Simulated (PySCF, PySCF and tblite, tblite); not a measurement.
# C₄H₁₁BP₂: a scan of pyramidal angle

Aim: follow energy and NMR parameters of C₄H₁₁BP₂ (`PB(P)C1CCC1`) along pyramidal angle.

Programs: PySCF 2.14.0 with density-fitted response routines of our own, and tblite 0.8.0. All values are computed, except where a source is named. Atoms count from 0 throughout.

## (1) The starting structure

18 atoms, charge 0, multiplicity 1; geometry from: force field or distance geometry start.

Bonds of the start (Å): B1–C3 1.61, B1–P2 1.94, C3–C4 1.52, C3–C6 1.53, C3–H11 1.10, C4–C5 1.52, C4–H12 1.11, C4–H13 1.12, C5–C6 1.53, C5–H14 1.10, C5–H15 1.11, C6–H16 1.12, C6–H17 1.12, P0–B1 1.94, P0–H7 1.46, P0–H8 1.45, P2–H10 1.45, P2–H9 1.45.

## (2) GFN2-xTB relaxation, start minimum

What the job is given:

```
{"job": {"xc": "GFN2-xTB", "basis": "xTB", "kind": "relax"}, "charge": 0, "multiplicity": 1}
P      2.953700     0.500700     0.220200
B      1.182500    -0.285900     0.122300
P      1.018800    -2.215000     0.290100
C     -0.101300     0.658600    -0.077300
C     -1.030500     0.222300    -1.196000
C     -2.153600    -0.009400    -0.198800
C     -1.223400     0.417700     0.934700
H      2.550700     1.528500     1.178800
H      2.742700     1.331400    -0.951100
H      1.867100    -2.296800     1.457600
H      2.061600    -2.486600    -0.675300
H      0.164800     1.724900    -0.138400
H     -0.736400    -0.710300    -1.716500
H     -1.253800     1.060700    -1.901200
H     -2.446900    -1.070100    -0.125800
H     -3.005100     0.691000    -0.323700
H     -1.558900     1.360300     1.427100
H     -1.040500    -0.415700     1.662000
```

On the command line:

```console
OMP_NUM_THREADS=1 python ens_run.py task.json out
```

This one command runs the whole study; its stages follow in the order run.

The log of the run:

```text
step      E/eV     max force
  0    -554.19860    1.827
  1    -554.36107    0.804
  2    -554.43723    0.565
  3    -554.47555    0.522
  4    -554.50305    0.568
  5    -554.52423    0.293
  6    -554.53175    0.203
  7    -554.53421    0.083
  8    -554.53512    0.061
  9    -554.53566    0.064
 10    -554.53601    0.039
 11    -554.53635    0.047
 12    -554.53675    0.063
 13    -554.53713    0.074
 14    -554.53744    0.047
 15    -554.53773    0.052
 16    -554.53812    0.064
 17    -554.53867    0.103
 18    -554.53925    0.108
 19    -554.53971    0.064
 20    -554.54002    0.050
 21    -554.54029    0.045
 22    -554.54056    0.057
 23    -554.54080    0.042
 24    -554.54097    0.029
 25    -554.54109    0.033
 26    -554.54119    0.035
 27    -554.54129    0.027
 28    -554.54137    0.023
 29    -554.54141    0.012
 30    -554.54143    0.009
 31    -554.54144    0.008
 32    -554.54146    0.012
 33    -554.54148    0.011
 34    -554.54149    0.008
 35    -554.54150    0.008
 36    -554.54150    0.006
 37    -554.54151    0.006
 38    -554.54152    0.007
 39    -554.54153    0.005
 40    -554.54153    0.006
 41    -554.54153    0.006
 42    -554.54154    0.007
 43    -554.54155    0.008
 44    -554.54155    0.008
 45    -554.54156    0.008
 46    -554.54157    0.009
 47    -554.54158    0.014
 48    -554.54162    0.026
 49    -554.54170    0.041
 50    -554.54186    0.057
 51    -554.54210    0.060
 52    -554.54247    0.066
 53    -554.54311    0.086
 54    -554.54371    0.103
 55    -554.54518    0.174
 56    -554.54638    0.161
 57    -554.55013    0.150
 58    -554.55025    0.163
 59    -554.55200    0.073
 60    -554.55270    0.081
 61    -554.55333    0.086
 62    -554.55401    0.052
 63    -554.55425    0.038
 64    -554.55465    0.035
 65    -554.55486    0.037
 66    -554.55504    0.028
 67    -554.55516    0.026
 68    -554.55524    0.017
 69    -554.55527    0.012
 70    -554.55529    0.009
 71    -554.55530    0.009
 72    -554.55531    0.010
 73    -554.55533    0.012
 74    -554.55536    0.012
 75    -554.55538    0.014
 76    -554.55541    0.013
 77    -554.55544    0.015
 78    -554.55548    0.017
 79    -554.55551    0.016
 80    -554.55555    0.016
 81    -554.55559    0.015
 82    -554.55564    0.020
 83    -554.55569    0.016
 84    -554.55574    0.016
 85    -554.55578    0.016
 86    -554.55583    0.022
 87    -554.55591    0.030
 88    -554.55601    0.029
 89    -554.55612    0.025
 90    -554.55623    0.023
 91    -554.55635    0.029
 92    -554.55656    0.047
 93    -554.55692    0.058
 94    -554.55750    0.064
 95    -554.55839    0.090
 96    -554.56029    0.125
 97    -554.56334    0.201
 98    -554.53142    0.988
 99    -554.57132    0.417
100    -554.57820    0.246
101    -554.58789    0.272
102    -554.59300    0.720
103    -554.60435    0.325
104    -554.61124    0.247
105    -554.63061    0.440
106    -554.64778    0.460
107    -554.66376    0.288
108    -554.66574    0.669
109    -554.68255    0.270
110    -554.69144    0.262
111    -554.72239    0.461
112    -554.73583    0.305
113    -554.74719    0.316
114    -554.75936    0.537
115    -554.77512    0.223
116    -554.78138    0.202
117    -554.78705    0.392
118    -554.79515    0.203
119    -554.79968    0.154
120    -554.80887    0.234
121    -554.81293    0.171
122    -554.81848    0.154
123    -554.82231    0.153
124    -554.82601    0.144
125    -554.83028    0.151
126    -554.83454    0.184
127    -554.83839    0.206
128    -554.84114    0.233
129    -554.84611    0.153
130    -554.85199    0.179
131    -554.85786    0.147
132    -554.86127    0.176
133    -554.86514    0.143
134    -554.86871    0.130
135    -554.87154    0.144
136    -554.87491    0.108
137    -554.87992    0.106
138    -554.88153    0.102
139    -554.88335    0.084
140    -554.88558    0.084
141    -554.88715    0.095
142    -554.88877    0.099
143    -554.89045    0.073
144    -554.89196    0.068
145    -554.89301    0.072
146    -554.89389    0.074
147    -554.89478    0.071
148    -554.89560    0.052
149    -554.89630    0.055
150    -554.89692    0.064
151    -554.89758    0.057
152    -554.89837    0.073
153    -554.89925    0.066
154    -554.90001    0.067
155    -554.90055    0.055
156    -554.90097    0.058
157    -554.90135    0.048
158    -554.90163    0.048
159    -554.90185    0.043
160    -554.90205    0.032
161    -554.90226    0.035
162    -554.90245    0.036
163    -554.90266    0.038
164    -554.90285    0.031
165    -554.90299    0.021
166    -554.90309    0.025
167    -554.90315    0.023
168    -554.90322    0.018
169    -554.90329    0.015
170    -554.90336    0.016
171    -554.90342    0.019
172    -554.90347    0.016
173    -554.90351    0.012
174    -554.90354    0.010
175    -554.90356    0.011
176    -554.90358    0.010
177    -554.90360    0.013
178    -554.90362    0.013
179    -554.90364    0.018
180    -554.90366    0.012
181    -554.90369    0.015
182    -554.90372    0.015
183    -554.90376    0.013
184    -554.90379    0.012
185    -554.90382    0.013
186    -554.90385    0.017
187    -554.90389    0.018
188    -554.90393    0.019
189    -554.90396    0.014
190    -554.90398    0.010
191    -554.90400    0.009
192    -554.90401    0.013
193    -554.90403    0.014
194    -554.90405    0.013
195    -554.90406    0.009
196    -554.90408    0.008
197    -554.90409    0.009
198    -554.90410    0.009
199    -554.90412    0.011
200    -554.90415    0.014
201    -554.90419    0.016
202    -554.90423    0.017
203    -554.90428    0.020
204    -554.90434    0.020
205    -554.90443    0.024
206    -554.90454    0.030
207    -554.90468    0.034
208    -554.90485    0.034
209    -554.90511    0.049
210    -554.90550    0.064
211    -554.90611    0.084
212    -554.90687    0.087
213    -554.90758    0.063
214    -554.90769    0.078
215    -554.90836    0.069
216    -554.90864    0.053
217    -554.90918    0.040
218    -554.90949    0.044
219    -554.90989    0.065
220    -554.91020    0.049
221    -554.91054    0.033
222    -554.91076    0.039
223    -554.91099    0.034
224    -554.91119    0.029
225    -554.91136    0.026
226    -554.91150    0.027
227    -554.91161    0.029
228    -554.91171    0.025
229    -554.91181    0.023
230    -554.91190    0.018
231    -554.91196    0.017
232    -554.91201    0.015
233    -554.91204    0.012
234    -554.91207    0.010
235    -554.91208    0.009
236    -554.91210    0.011
237    -554.91211    0.011
238    -554.91213    0.009
239    -554.91214    0.007
240    -554.91215    0.006
241    -554.91215    0.004
242    -554.91215    0.004
243    -554.91216    0.004
244    -554.91216    0.006
245    -554.91217    0.007
246    -554.91217    0.006
247    -554.91218    0.006
248    -554.91219    0.007
249    -554.91220    0.007
250    -554.91221    0.007
251    -554.91222    0.006
252    -554.91223    0.006
253    -554.91223    0.006
254    -554.91224    0.006
255    -554.91224    0.004
256    -554.91225    0.003
257    -554.91225    0.003
```

The energy fell by 0.714 eV, and the atoms moved 0.83 Å (root mean square).

## (3) Relaxed scan, pyramidal angle

What the job is given:

```
{"job": {"xc": "GFN2-xTB", "basis": "xTB", "coordinate": [["t", [8, 1, 7, 0], 0.3333333333333333], ["t", [1, 7, 8, 0], 0.3333333333333333], ["t", [7, 8, 1, 0], 0.3333333333333333]], "kind": "drive"}, "charge": 0, "multiplicity": 1}
P      2.774289     0.961243     0.620921
B      1.287296    -0.014401    -0.007751
P      1.528462    -1.821104    -0.490978
C     -0.136122     0.657466    -0.083607
C     -1.159247     0.127115    -1.117966
C     -2.216895    -0.002362    -0.015457
C     -1.131344     0.239495     1.039602
H      2.621493     2.114575    -0.124607
H      3.751366     0.415065    -0.191292
H      0.436954    -2.384291     0.140447
H      2.439694    -2.178359     0.486530
H     -0.087090     1.750044    -0.128270
H     -0.862862    -0.834327    -1.541038
H     -1.396142     0.809870    -1.931356
H     -2.729400    -0.960698     0.042842
H     -2.961135     0.791106    -0.046079
H     -1.338783     1.007565     1.781255
H     -0.829294    -0.671683     1.555147
```

The log of the run:

```text
point  coordinate     E/eV
  0    -48.700     -554.91218
  1    -36.100     -554.78218
  2    -18.400     -554.54101
  3      0.000     -554.45008
  4     18.400     -554.54698
  5     36.000     -554.77926
  6     48.600     -554.90224
  7     57.300     -554.73306
```

The highest point is number 3, 10.7 kcal/mol above the first.

## (4) Relaxed scan, pyramidal angle

job is that of step 3.

The log of the run:

```text
point  coordinate     E/eV
  0    -57.400     -554.75017
```

## (5) Shieldings, coordinate held at 57.3: PBE0/pcSseg-1

What the job is given:

```
{"job": {"kind": "nmr", "xc": "PBE0", "basis": "pcSseg-1", "every": 1, "scf": {"conv": 0.001, "max_cycle": 60}, "pop": false}, "charge": 0, "multiplicity": 1}
P      2.884342     1.128983    -0.292891
B      1.320033    -0.007699    -0.326129
P      1.487953    -1.856394    -0.622258
C     -0.110990     0.649653    -0.276983
C     -1.246497     0.026921    -1.129775
C     -2.178165     0.050821     0.086870
C     -0.971956     0.347781     0.984655
H      2.262018     1.814877     0.744067
H      3.398265     0.312001     0.709911
H      0.518078    -2.325019     0.241020
H      2.550342    -2.154917     0.209283
H     -0.080198     1.732440    -0.435277
H     -1.007309    -0.984451    -1.462285
H     -1.557654     0.615461    -1.990114
H     -2.715657    -0.871614     0.297863
H     -2.891073     0.872301     0.055027
H     -1.078771     1.172353     1.686648
H     -0.626689    -0.532688     1.526459
```

The log of the run:

```text
final grid: 138984 points
cycle   1  E = -865.9795816488  dE =  6.963e-01  |g| = 3.431e-01  |ddm| = 3.824e+00
cycle   2  E = -865.9682289411  dE =  1.135e-02  |g| = 4.121e-01  |ddm| = 8.225e-01
cycle   3  E = -866.0144580722  dE = -4.623e-02  |g| = 5.033e-02  |ddm| = 5.022e-01
cycle   4  E = -866.0150404670  dE = -5.824e-04  |g| = 1.914e-02  |ddm| = 9.648e-02
converged SCF energy = -866.0150404670

GIAO shielding tensors (ppm)
atom      isotropic    diamagn.    paramagn.     s11        s22        s33       span
  0 P      537.999     967.344    -429.345    458.564    493.754    661.678    203.113
  1 B       -6.756     196.729    -203.484    -83.297    -57.485    120.516    203.813
  2 P      503.853     968.768    -464.915    408.710    502.379    600.470    191.760
  3 C      150.848     249.997     -99.149    122.583    155.695    174.266     51.683
  4 C      155.641     249.607     -93.966    142.340    149.556    175.028     32.687
  5 C      165.552     252.020     -86.468    154.000    164.855    177.800     23.800
  6 C      159.566     249.576     -90.009    145.283    154.494    178.922     33.638
  7 H       29.938      30.640      -0.702     25.245     29.120     35.450     10.204
  8 H       29.686      30.061      -0.375     24.636     28.616     35.806     11.171
  9 H       28.293      31.547      -3.254     23.473     28.042     33.364      9.891
 10 H       29.151      30.979      -1.829     24.374     27.663     35.415     11.041
 11 H       28.659      33.719      -5.059     25.160     28.262     32.555      7.395
 12 H       29.554      31.945      -2.392     25.816     30.269     32.576      6.760
 13 H       29.479      30.650      -1.171     26.268     26.683     35.485      9.217
 14 H       29.627      30.220      -0.593     25.727     27.200     35.953     10.226
 15 H       29.374      30.474      -1.100     26.578     26.825     34.720      8.142
 16 H       29.500      31.351      -1.851     26.104     26.944     35.453      9.350
 17 H       29.563      32.566      -3.003     26.971     29.155     32.561      5.589
```

Wall time 11 s (1 thread of AMD EPYC 9R45, shared host); peak memory 0.77 GiB.

This run: HOMO -7.17 eV, LUMO -1.44 eV; dipole 2.00 D.

The input is unsound on purpose (SCF threshold far too loose), so these values are not to be used.

## (6) Shieldings, coordinate held at 0: PBE0/pcSseg-1

What the job is given:

```
{"job": {"kind": "nmr", "xc": "PBE0", "basis": "pcSseg-1", "every": 1, "scf": {"conv": 0.001, "max_cycle": 60}, "pop": false}, "charge": 0, "multiplicity": 1}
P      2.727902     0.931477     0.050658
B      1.265049    -0.064922    -0.116861
P      1.456531    -1.933672    -0.484594
C     -0.162176     0.631267    -0.103719
C     -1.208746     0.130296    -1.130350
C     -2.251333     0.007488    -0.012623
C     -1.144792     0.224640     1.026627
H      2.749358     2.283435     0.189414
H      4.027019     0.527715     0.068725
H      0.458342    -2.397880     0.352620
H      2.465030    -2.206672     0.427182
H     -0.084145     1.723526    -0.143786
H     -0.934285    -0.833248    -1.562347
H     -1.446463     0.821363    -1.936644
H     -2.774653    -0.945307     0.043802
H     -2.985884     0.810832    -0.025204
H     -1.334205     0.987539     1.779091
H     -0.851505    -0.696171     1.529506
```

The log of the run:

```text
final grid: 138984 points
cycle   1  E = -865.9640174015  dE =  7.953e-01  |g| = 3.767e-01  |ddm| = 3.859e+00
cycle   2  E = -865.9337984474  dE =  3.022e-02  |g| = 5.012e-01  |ddm| = 1.033e+00
cycle   3  E = -866.0081946024  dE = -7.440e-02  |g| = 5.748e-02  |ddm| = 6.864e-01
cycle   4  E = -866.0089809210  dE = -7.863e-04  |g| = 2.364e-02  |ddm| = 9.882e-02
converged SCF energy = -866.0089809210

GIAO shielding tensors (ppm)
atom      isotropic    diamagn.    paramagn.     s11        s22        s33       span
  0 P      465.697     971.237    -505.540    360.460    423.463    613.169    252.709
  1 B       39.509     193.910    -154.401    -12.722      1.971    129.277    141.999
  2 P      557.427     967.065    -409.638    524.862    539.166    608.253     83.391
  3 C      159.602     248.269     -88.667    133.119    160.583    185.104     51.986
  4 C      157.480     249.210     -91.730    145.628    149.038    177.773     32.144
  5 C      164.423     252.125     -87.702    153.370    162.480    177.420     24.050
  6 C      158.662     249.514     -90.852    142.850    152.510    180.627     37.777
  7 H       27.755      31.461      -3.707     22.767     24.514     35.984     13.217
  8 H       27.978      30.513      -2.535     22.818     25.222     35.893     13.074
  9 H       29.319      30.652      -1.332     23.960     28.335     35.664     11.704
 10 H       29.681      30.029      -0.348     24.194     28.330     36.518     12.324
 11 H       29.107      33.675      -4.568     25.049     29.882     32.392      7.343
 12 H       29.368      31.342      -1.974     25.473     30.447     32.186      6.714
 13 H       29.507      30.498      -0.992     26.168     26.798     35.554      9.387
 14 H       29.546      29.899      -0.353     25.786     27.074     35.778      9.992
 15 H       29.344      30.202      -0.858     26.312     26.722     34.999      8.687
 16 H       29.588      31.065      -1.477     26.204     26.956     35.605      9.401
 17 H       29.424      31.908      -2.484     26.514     29.397     32.362      5.847
```

Run time: 11 s. Hardware: 1 thread of AMD EPYC 9R45, shared host; peak memory 0.9 GiB.

In short: HOMO -6.55 eV, LUMO -0.72 eV; dipole 1.69 D.

The input is unsound on purpose (SCF threshold far too loose), so these values are not to be used.

## (7) Shieldings, coordinate held at -57.4: PBE0/pcSseg-1

What the job is given:

```
{"job": {"kind": "nmr", "xc": "PBE0", "basis": "pcSseg-1", "every": 1, "scf": {"conv": 0.001, "max_cycle": 60}, "pop": false}, "charge": 0, "multiplicity": 1}
P      2.802625     1.011140     0.734882
B      1.299003    -0.003593     0.063127
P      1.585760    -1.777148    -0.494480
C     -0.117919     0.667673    -0.064643
C     -1.127612     0.134187    -1.109923
C     -2.197774     0.004067    -0.019665
C     -1.127143     0.253050     1.048711
H      2.501431     1.953410    -0.242815
H      3.568342     0.391659    -0.250635
H      0.462851    -2.381623     0.033724
H      2.441840    -2.189063     0.510241
H     -0.070745     1.759843    -0.112603
H     -0.826359    -0.826270    -1.530839
H     -1.356739     0.816864    -1.925439
H     -2.706822    -0.956150     0.035594
H     -2.944581     0.794416    -0.061626
H     -1.344720     1.024560     1.783401
H     -0.829237    -0.654209     1.573189
```

The log of the run:

```text
final grid: 138984 points
cycle   1  E = -865.9801819813  dE =  6.964e-01  |g| = 3.424e-01  |ddm| = 3.830e+00
cycle   2  E = -865.9692574275  dE =  1.092e-02  |g| = 4.098e-01  |ddm| = 8.107e-01
cycle   3  E = -866.0147476937  dE = -4.549e-02  |g| = 5.060e-02  |ddm| = 4.990e-01
cycle   4  E = -866.0153575673  dE = -6.099e-04  |g| = 1.749e-02  |ddm| = 9.195e-02
converged SCF energy = -866.0153575673

GIAO shielding tensors (ppm)
atom      isotropic    diamagn.    paramagn.     s11        s22        s33       span
  0 P      547.266     967.009    -419.743    459.342    518.972    663.485    204.143
  1 B       -5.869     197.498    -203.367    -81.988    -57.765    122.146    204.134
  2 P      517.981     968.997    -451.017    447.138    504.279    602.524    155.386
  3 C      150.271     249.630     -99.359    123.868    158.582    168.363     44.495
  4 C      158.638     249.053     -90.415    149.783    150.624    175.507     25.724
  5 C      166.262     251.959     -85.698    154.582    164.568    179.635     25.052
  6 C      161.288     250.270     -88.982    144.347    157.384    182.132     37.785
  7 H       30.107      29.985       0.122     24.982     28.390     36.948     11.965
  8 H       29.528      29.524       0.004     24.084     29.389     35.111     11.027
  9 H       28.549      31.432      -2.882     23.351     27.645     34.652     11.301
 10 H       29.105      30.709      -1.604     24.218     27.900     35.197     10.979
 11 H       28.612      33.703      -5.091     25.168     28.141     32.528      7.360
 12 H       29.433      32.186      -2.753     25.654     29.949     32.695      7.042
 13 H       29.476      30.832      -1.357     26.184     26.812     35.432      9.248
 14 H       29.665      30.225      -0.560     25.829     27.192     35.974     10.145
 15 H       29.378      30.380      -1.002     26.469     26.837     34.827      8.359
 16 H       29.585      31.128      -1.543     25.996     27.112     35.648      9.652
 17 H       29.844      32.243      -2.400     27.232     29.229     33.070      5.837
```

It took 10 s on 1 thread of AMD EPYC 9R45, shared host; peak memory 0.89 GiB.

In short: HOMO -7.36 eV, LUMO -1.38 eV; dipole 1.35 D.

The input is unsound on purpose (SCF threshold far too loose), so these values are not to be used.

[end of part 1 of 2]
